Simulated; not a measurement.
# TiCd2: a trial structure relaxed, part 2 of 3

Where does TiCd2 go from the start given, CaCl2 type (Pnnm, No. 58)?

DFT PBE, scalar-relativistic, plane waves, PAW. Earlier steps stand in the parts before.

## (4) A loose first relaxation

input.yaml

```yaml
crystal:
  lattice:
    - [-1.5407603579, 2.5671555687, 3.9908285683]
    - [1.5407603579, -2.5671555687, 3.9908285683]
    - [1.5407603579, 2.5671555687, -3.9908285683]
  atoms:
    - { symbol: Ti, position: [0.0, 0.0, 0.0] }
    - { symbol: Cd, position: [0.6832892954, 0.1832892954, 0.5] }
    - { symbol: Cd, position: [0.3167107046, 0.8167107046, 0.5] }
basis:
  ecutwfc: 420
kpoints:
  mp_grid: { grid: [6, 6, 6] }
hamiltonian:
  xc: pbe
scf:
  occupations: { method: gaussian, width: 0.1 }
  lower_state_search: "off"
output:
  forces: true
  stress: true
  eigenvalues: true
relax:
  adjacent_minimum: "off"
  f_tol: 0.04
  max_steps: 70
  cell: { stress_tol: 0.4 }
```

Command:

```bash
$ dft run input.yaml --threads 1 --pin off --max-ram 2560MiB --backend cpu --events-out ev --progress --plain --runs-dir out
```

The log of the run:

```text
Warning: RAYON_NUM_THREADS=1 ignored (pool sized by the plan → 1); use --threads N
Engine: dft, x86_64-unknown-linux-gnu
Pseudopotentials: kind: paw
Pseudopotential: Ti, paw, valence charge 12, recommended cutoff 420 eV (normal), Ti.paw
Pseudopotential: Cd, paw, valence charge 20, recommended cutoff 420 eV (normal), Cd.paw
Functional definition: PBE
  parameter kappa = 0.804
  parameter beta = 0.06672455060314922
  exchange = pbe_x(kappa = kappa, mu = beta*pi^2/3)
  correlation = pbe_c(beta = beta)
Crystal: 3 atoms, lattice volume = 63.141 Å³
Basis set: ecut = 420 eV, 1225 PW (Γ), exchange–correlation on 72×72×72 points (8 copies of the dense FFT grid, shifted against one another)
Bands: 32, of which v1, the nominal top of the filled ones, is band 26 counted from 1 (25 counted from 0)
Symmetry: 8 space group operations
Space group: Immm (ITA 71), of the structure as read, at distance tolerance 4.0e-5 Å
k-points: 46 of 216
Non-local potential: Ti, projectors of the file, l = 0: 3, l = 1: 2, l = 2: 3, l = 3: 1
Non-local potential: Cd, projectors of the file, l = 0: 3, l = 1: 2, l = 2: 2, l = 3: 1
PAW form: soft (Blöchl's): semilocal exchange-correlation on the pseudo side does not see the compensation charge
PAW one-centre angular grid: Ti, 590 points (default); XC on 64 Gauss nodes
PAW one-centre angular grid: Cd, 590 points (default); XC on 64 Gauss nodes
Initial density: superposition of atomic densities (neutral atoms: chi_scale 0, normalization atom), corrected by the library's trained network
Initial wavefunctions: pseudopotential atomic-orbital guess
Functional: x = pbe(κ = 0.804, μ = 0.2195149727645171), c = pbe(β = 0.06672455060314922)
SCF iter   1: F=—  HF=-19007.722888 eV  |F-HF|=—  |Δ(HF+E_count)|=         —  Δρ=5.40e-3  dr2=1.25e-2  ethr=1.77e-3  ⟨swp⟩=4.9  Hψ=4911  notcnv=0
preconditioner: auto → Kerker (q_TF=auto, 2.641 Å⁻¹)  [metal: Δε(μ)=0.006 eV  Ē_g=9.062 eV  σ=0.100 eV  W_gap=0.03  n_scr=16 (ndim 8)  ℏωp=24.7 eV  f_vac=0.000  D(μ)=2.29/eV (n_scr^D=16)]
SCF iter   2: F=—  HF=-19007.721961 eV  |F-HF|=—  |Δ(HF+E_count)|=   9.27e-4  Δρ=2.78e-3  dr2=3.73e-3  ethr=2.40e-5  ⟨swp⟩=1.9  Hψ=1916  notcnv=0
SCF iter   3: F=—  HF=-19007.721585 eV  |F-HF|=—  |Δ(HF+E_count)|=   3.76e-4  Δρ=6.53e-4  dr2=2.84e-4  ethr=7.17e-6  ⟨swp⟩=2.0  Hψ=1528  notcnv=0
SCF iter   4: F=—  HF=-19007.721575 eV  |F-HF|=—  |Δ(HF+E_count)|=   1.09e-5  Δρ=1.62e-4  dr2=2.27e-5  ethr=5.47e-7  ⟨swp⟩=2.0  Hψ=1531  notcnv=0
SCF iter   5: F=—  HF=-19007.721572 eV  |F-HF|=—  |Δ(HF+E_count)|=   2.23e-6  Δρ=4.93e-5  dr2=1.98e-6  ethr=4.36e-8  ⟨swp⟩=2.5  Hψ=2099  notcnv=0
SCF iter   6: F=—  HF=-19007.721572 eV  |F-HF|=—  |Δ(HF+E_count)|=   6.86e-8  Δρ=1.98e-5  dr2=3.26e-7  ethr=3.80e-9  ⟨swp⟩=2.1  Hψ=2162  notcnv=0
SCF iter   7: F=-19007.721572 eV  HF=-19007.721572 eV  |F-HF|=8.37e-9  |Δ(HF+E_count)|=   1.38e-8  Δρ=6.12e-6  dr2=2.82e-8  ethr=1.92e-10  ⟨swp⟩=5.8  Hψ=5063  notcnv=0
SCF 1 converged in 7 iterations: F = -19007.721572 eV  dr2 = 2.82e-8
relax step   1: F+E_penalty+E_count = -19007.72157226 eV  Δ(F+E_penalty+E_count) = +0.000e0 eV  max|allowed force component| = 1.049e-1 eV/Å  Δτ_max = 0.0000 Å  P = -0.130 GPa  Ω = 63.141 Å³  (7 SCF iters, dr2 threshold 1.00e-7 eV, accepted)
Crystal: 3 atoms, lattice volume = 62.764 Å³
Basis set: ecut = 420 eV, 1213 PW (Γ), exchange–correlation on 72×72×72 points (8 copies of the dense FFT grid, shifted against one another)
Initial density: handed on by an earlier stage of this run
Initial wavefunctions: those handed on with the density
iter 1 solved again at ethr=3.13e-6 eV; its pass at ethr=3.10e-3 eV (dr2=1.63e-3 eV) is discarded
SCF iter   1: F=—  HF=-19007.729433 eV  |F-HF|=—  |Δ(HF+E_count)|=         —  Δρ=1.97e-3  dr2=1.64e-3  ethr=3.13e-6  ⟨swp⟩=1.4  Hψ=6752  notcnv=0
preconditioner: auto → Kerker (q_TF=auto, 2.644 Å⁻¹)  [metal: Δε(μ)=0.036 eV  Ē_g=9.085 eV  σ=0.100 eV  W_gap=0.20  n_scr=20 (ndim 8)  ℏωp=24.8 eV  f_vac=0.000  D(μ)=2.11/eV (n_scr^D=14)]
SCF iter   2: F=—  HF=-19007.729334 eV  |F-HF|=—  |Δ(HF+E_count)|=   9.92e-5  Δρ=1.11e-3  dr2=5.34e-4  ethr=3.13e-6  ⟨swp⟩=1.0  Hψ=1472  notcnv=0
SCF iter   3: F=—  HF=-19007.729355 eV  |F-HF|=—  |Δ(HF+E_count)|=   2.06e-5  Δρ=2.18e-4  dr2=2.94e-5  ethr=1.03e-6  ⟨swp⟩=1.6  Hψ=1513  notcnv=0
SCF iter   4: F=—  HF=-19007.729359 eV  |F-HF|=—  |Δ(HF+E_count)|=   4.42e-6  Δρ=5.19e-5  dr2=1.76e-6  ethr=5.65e-8  ⟨swp⟩=2.0  Hψ=1659  notcnv=0
iter 5 did not close the SCF: its close was put off for the readings that it lacked (scf_convergence_deferred on its scf_iter line)
SCF iter   5: F=-19007.729359 eV  HF=-19007.729359 eV  |F-HF|=1.76e-8  |Δ(HF+E_count)|=   6.53e-8  Δρ=1.17e-5  dr2=7.37e-8  ethr=3.39e-9  ⟨swp⟩=2.2  Hψ=2189  notcnv=0
SCF iter   6: F=-19007.729359 eV  HF=-19007.729359 eV  |F-HF|=2.93e-9  |Δ(HF+E_count)|=   3.24e-9  Δρ=4.36e-6  dr2=1.19e-8  ethr=1.42e-10  ⟨swp⟩=2.0  Hψ=4550  notcnv=0
SCF 2 converged in 6 iterations: F = -19007.729359 eV  dr2 = 1.19e-8
relax step   2: F+E_penalty+E_count = -19007.72935924 eV  Δ(F+E_penalty+E_count) = -7.787e-3 eV  max|allowed force component| = 7.531e-2 eV/Å  Δτ_max = 0.0215 Å  P = +0.034 GPa  Ω = 62.764 Å³  energy of the carried Pulay correction = +1.104e-4 eV  (6 SCF iters, dr2 threshold 3.00e-7 eV, accepted)
Crystal: 3 atoms, lattice volume = 62.774 Å³
iter 1 solved again at ethr=2.39e-7 eV; its pass at ethr=3.10e-3 eV (dr2=1.24e-4 eV) is discarded
SCF iter   1: F=—  HF=-19007.730042 eV  |F-HF|=—  |Δ(HF+E_count)|=         —  Δρ=4.47e-4  dr2=9.62e-5  ethr=2.39e-7  ⟨swp⟩=3.0  Hψ=6692  notcnv=0
preconditioner: auto → Kerker (q_TF=auto, 2.644 Å⁻¹)  [metal: Δε(μ)=0.017 eV  Ē_g=9.097 eV  σ=0.100 eV  W_gap=0.10  n_scr=20 (ndim 8)  ℏωp=24.8 eV  f_vac=0.000  D(μ)=2.11/eV (n_scr^D=14)]
SCF iter   2: F=—  HF=-19007.730036 eV  |F-HF|=—  |Δ(HF+E_count)|=   5.87e-6  Δρ=2.67e-4  dr2=3.64e-5  ethr=1.85e-7  ⟨swp⟩=1.0  Hψ=1472  notcnv=0
SCF iter   3: F=—  HF=-19007.730033 eV  |F-HF|=—  |Δ(HF+E_count)|=   2.84e-6  Δρ=4.37e-5  dr2=1.29e-6  ethr=7.00e-8  ⟨swp⟩=2.0  Hψ=2065  notcnv=0
iter 4 did not close the SCF: its close was put off for the readings that it lacked (scf_convergence_deferred on its scf_iter line)
SCF iter   4: F=-19007.730033 eV  HF=-19007.730033 eV  |F-HF|=1.97e-8  |Δ(HF+E_count)|=   2.08e-9  Δρ=1.45e-5  dr2=1.47e-7  ethr=2.48e-9  ⟨swp⟩=1.8  Hψ=1556  notcnv=0
iter 5 did not close the SCF: its close was put off for the readings that it lacked (scf_convergence_deferred on its scf_iter line)
SCF iter   5: F=-19007.730033 eV  HF=-19007.730033 eV  |F-HF|=4.94e-9  |Δ(HF+E_count)|=   3.60e-9  Δρ=5.10e-6  dr2=2.12e-8  ethr=2.82e-10  ⟨swp⟩=2.5  Hψ=2186  notcnv=0
SCF iter   6: F=-19007.730033 eV  HF=-19007.730033 eV  |F-HF|=1.04e-9  |Δ(HF+E_count)|=  3.78e-10  Δρ=2.03e-6  dr2=2.55e-9  ethr=4.07e-11  ⟨swp⟩=1.8  Hψ=4235  notcnv=0
SCF 3 converged in 6 iterations: F = -19007.730033 eV  dr2 = 2.55e-9
relax step   3: F+E_penalty+E_count = -19007.73003280 eV  Δ(F+E_penalty+E_count) = -6.736e-4 eV  max|allowed force component| = 1.980e-2 eV/Å  Δτ_max = 0.0118 Å  P = +0.001 GPa  Ω = 62.774 Å³  energy of the carried Pulay correction = +1.072e-4 eV  (6 SCF iters, dr2 threshold 3.00e-7 eV, accepted)
Initial wavefunctions: pseudopotential atomic-orbital guess (no wavefunctions were taken with the density)
iter 1 solved again at ethr=1.36e-8 eV; its pass at ethr=3.10e-3 eV (dr2=7.06e-6 eV) is discarded
SCF iter   1: F=—  HF=-19007.729930 eV  |F-HF|=—  |Δ(HF+E_count)|=         —  Δρ=6.87e-5  dr2=1.94e-7  ethr=1.36e-8  ⟨swp⟩=3.0  Hψ=8756  notcnv=0
preconditioner: auto → Kerker (q_TF=auto, 2.644 Å⁻¹)  [metal: Δε(μ)=0.017 eV  Ē_g=9.097 eV  σ=0.100 eV  W_gap=0.10  n_scr=20 (ndim 8)  ℏωp=24.8 eV  f_vac=0.000  D(μ)=2.12/eV (n_scr^D=14)]
SCF iter   2: F=—  HF=-19007.729946 eV  |F-HF|=—  |Δ(HF+E_count)|=   1.62e-5  Δρ=3.53e-5  dr2=5.40e-8  ethr=3.73e-10  ⟨swp⟩=1.3  Hψ=1571  notcnv=0
iter 3 did not close the SCF: its close was put off for the readings that it lacked (scf_convergence_deferred on its scf_iter line)
SCF iter   3: F=-19007.729948 eV  HF=-19007.729948 eV  |F-HF|=4.95e-10  |Δ(HF+E_count)|=   2.57e-6  Δρ=1.42e-6  dr2=5.99e-10  ethr=1.04e-10  ⟨swp⟩=2.0  Hψ=2078  notcnv=0
iter 4 did not close the SCF: its close was put off for the readings that it lacked (scf_convergence_deferred on its scf_iter line)
SCF iter   4: F=-19007.729948 eV  HF=-19007.729948 eV  |F-HF|=9.82e-11  |Δ(HF+E_count)|=  5.42e-10  Δρ=4.89e-7  dr2=1.77e-10  ethr=1.15e-12  ⟨swp⟩=2.1  Hψ=2409  notcnv=0
iter 5 did not close the SCF: its close was put off for the readings that it lacked (scf_convergence_deferred on its scf_iter line)
SCF iter   5: F=-19007.729948 eV  HF=-19007.729948 eV  |F-HF|=1.09e-11  |Δ(HF+E_count)|=  1.42e-10  Δρ=1.39e-7  dr2=2.65e-11  ethr=1.00e-12  ⟨swp⟩=1.0  Hψ=1472  notcnv=0
SCF iter   6: F=-19007.729948 eV  HF=-19007.729948 eV  |F-HF|=3.64e-12  |Δ(HF+E_count)|=  7.28e-12  Δρ=5.21e-8  dr2=1.77e-12  ethr=1.00e-12  ⟨swp⟩=1.9  Hψ=3213  notcnv=0
SCF 4 converged in 6 iterations: F = -19007.729948 eV  dr2 = 1.77e-12
relax step   4: F+E_penalty+E_count = -19007.72994835 eV  Δ(F+E_penalty+E_count) = +8.446e-5 eV  max|allowed force component| = 1.980e-2 eV/Å  Δτ_max = 0.0000 Å  P = +0.000 GPa  Ω = 62.774 Å³  stress off target by 7.78e-2 GPa  SCF on the basis re-selected at this cell (its energy is not comparable with the rows above)  (6 SCF iters)
basis re-selected at this cell: Δ(F+E_penalty+E_count) = +8.446e-5 eV, ΔP = -0.000 GPa vs the last step (what re-selecting the basis moved, of the pressure what is left beyond the Pulay correction that the steps carried, after the strain that the cell walked since its last selection, with what the two solves' SCF thresholds leave and, on support functions, any second-order correction that the steps lacked; it is no measure of the basis error at this ecutwfc). This SCF's stress stands 7.78e-2 GPa from its target on what of the cell is left free (relax.cell.stress_tol is 4.00e-1 GPa) and its largest allowed force component is 1.98e-2 eV/Å (relax.f_tol is 4.00e-2 eV/Å): within both
SCF converged after 6 iterations
Free energy (F): -19007.729948 eV
Harris-Foulkes:  -19007.729948 eV  (|F-HF|=3.64e-12)
Internal energy: -19007.719353 eV  (E = F + TS)
E sigma→0 (E₀):  -19007.724651 eV
Entropy (-TS):   -0.010595 eV (-3.532 meV/atom)
Fermi energy:    13.675156 eV
--- Per-component energies (eV) ---
  E_band       = -979.697241
  E_kinetic    = 1280.091072
  E_local      = -7030.608047  (includes V_loc(G=0)·N_el)
  E_nonlocal   = 72.352796
  E_hartree    = 3254.476587
  E_xc         = -451.558877
  E_vxc        = -566.108047  (∫ρ·V_xc dr)
  E_paw        = -9209.964152  (= ΣΔE_a)
  E_vpaw       = -1244.378377  (= ΣTr[D̂ρ^β])
  E_aug_tail   = 0.000146  (compensation charges beyond the density's cutoff)
  E_ewald      = -6922.508878
  E_smearing   = -0.010595  (= −TS)
  E_closure    = -0.000000  (closes the sum)
  Σ components = -19007.729948   (vs F -19007.729948, Δ=0.00e0)
--- Forces (eV/Å), atoms counted from 1 ---
  atom   1  Ti     0.00000000     0.00000000     0.00000000
  atom   2  Cd     0.00000000     0.00000000    -0.01980145
  atom   3  Cd     0.00000000     0.00000000     0.01980145
  max |Σ_I F_I| component: 3.47e-18 eV/Å
--- Stress (GPa, compression-positive) ---
        0.004842       0.000000       0.000000
        0.000000       0.073864       0.000000
        0.000000       0.000000      -0.077779
  P = ⅓ Tr σ = 0.0003 GPa (0.003 kbar)
--- Band table (eV; the first three rows and the last of 46) ---
  k-point 0: bands = ["-89.1890", "-89.1862", "-50.2593", "-50.2405", "-50.2253", "-50.2145", "-50.2101", "-50.2033", "-43.6815", "-20.0622", "-20.0223", "-19.6425", "4.2764", "4.4219", "4.6673", "4.7190", "4.8907", "4.9765", "5.0566", "5.0895", "5.2755", "5.4875", "5.5505", "11.8042", "12.3049", "12.9930", "14.6358", "15.0178", "15.3061", "16.3269", "16.5136", "17.5239"]
  k-point 1: bands = ["-89.1885", "-89.1861", "-50.2564", "-50.2430", "-50.2245", "-50.2199", "-50.2167", "-50.2029", "-43.6763", "-20.0567", "-20.0173", "-19.6949", "4.4511", "4.4982", "4.6373", "4.7249", "4.8287", "4.8831", "5.0772", "5.0983", "5.2470", "5.3981", "6.2510", "11.5595", "12.6050", "13.4720", "14.0758", "14.5661", "15.5716", "15.9111", "16.8949", "18.9049"]
  k-point 2: bands = ["-89.1875", "-89.1859", "-50.2516", "-50.2486", "-50.2294", "-50.2292", "-50.2229", "-50.2025", "-43.6659", "-20.0457", "-20.0071", "-19.7985", "4.4661", "4.4989", "4.5302", "4.6597", "4.8424", "4.9138", "5.1087", "5.2042", "5.2538", "5.3678", "8.3460", "11.5879", "13.3590", "13.5293", "13.8025", "14.4077", "14.8554", "15.1647", "17.9906", "18.0937"]
  k-point 45: bands = ["-89.1878", "-89.1874", "-50.2609", "-50.2388", "-50.2236", "-50.2160", "-50.2086", "-50.2052", "-43.6812", "-20.0641", "-20.0222", "-19.6424", "4.1725", "4.4654", "4.6562", "4.7099", "4.9122", "4.9306", "5.0208", "5.0754", "5.2971", "5.4534", "7.8399", "8.7537", "11.9504", "11.9913", "13.7433", "14.0220", "15.1828", "15.2830", "16.4569", "21.7464"]
--- Relaxed structure (3 steps of the walk, 3 accepted, 1 SCFs on fresh bases) ---
  F+E_penalty+E_count = -19007.72994835 eV   max|allowed force component| = 1.980e-2 eV/Å   (the final SCF, on the basis selected at the relaxed cell)
  cell:  # Å, volume = 62.7743 Å³
    - [-1.5319109842054426, 2.52959279891557, 4.049840222762758]
    - [1.5319109842054426, -2.52959279891557, 4.049840222762758]
    - [1.5319109842054426, 2.52959279891557, -4.049840222762758]
  atoms:
    - { symbol: Ti, position: [3.6865731130311234e-34, -1.9623833519292785e-33, -1.4006904429875897e-33] }
    - { symbol: Cd, position: [0.6820739215492625, 0.1820739215492625, 0.4999999999999999] }
    - { symbol: Cd, position: [0.31792607845073745, 0.8179260784507373, 0.49999999999999994] }
```

Wall time 34 s (1 thread of Intel Xeon Platinum 8259CL at 2.50GHz (Skylake/Cascade Lake), shared host); peak memory 0.48 GiB.

The steps of the relaxation:

```
step  energy from step 1 (eV/cell)  largest force component (eV/Å)  pressure (GPa)  volume (Å³)
   1                        0.0000                          0.1049           -0.13        63.14
   2                       -0.0078                          0.0753            0.03        62.76
   3                       -0.0085                          0.0198            0.00        62.77
   4                       -0.0084                          0.0198            0.00        62.77
```

Step 1 is the start. Step 4 repeats the geometry before it on a plane-wave basis chosen anew for that cell, so its energy need not be comparable with the rows above.

Lengths and angles in the start's conventional setting:

|  | before | after | change |
| --- | --- | --- | --- |
| a (Å) | 3.082 | 3.064 | -0.6 % |
| b (Å) | 5.134 | 5.059 | -1.5 % |
| c (Å) | 7.982 | 8.100 | +1.5 % |
| volume (Å³/atom) | 21.05 | 20.92 | -0.6 % |
| shortest distance (Å) | 2.926 | 2.928 | +0.1 % |
| space group (0.01 Å) | Immm | Immm | same |

The run keeps the 8 symmetry operations of the start, so it could not have lowered the symmetry.

(Part 2 of 3 ends here.)
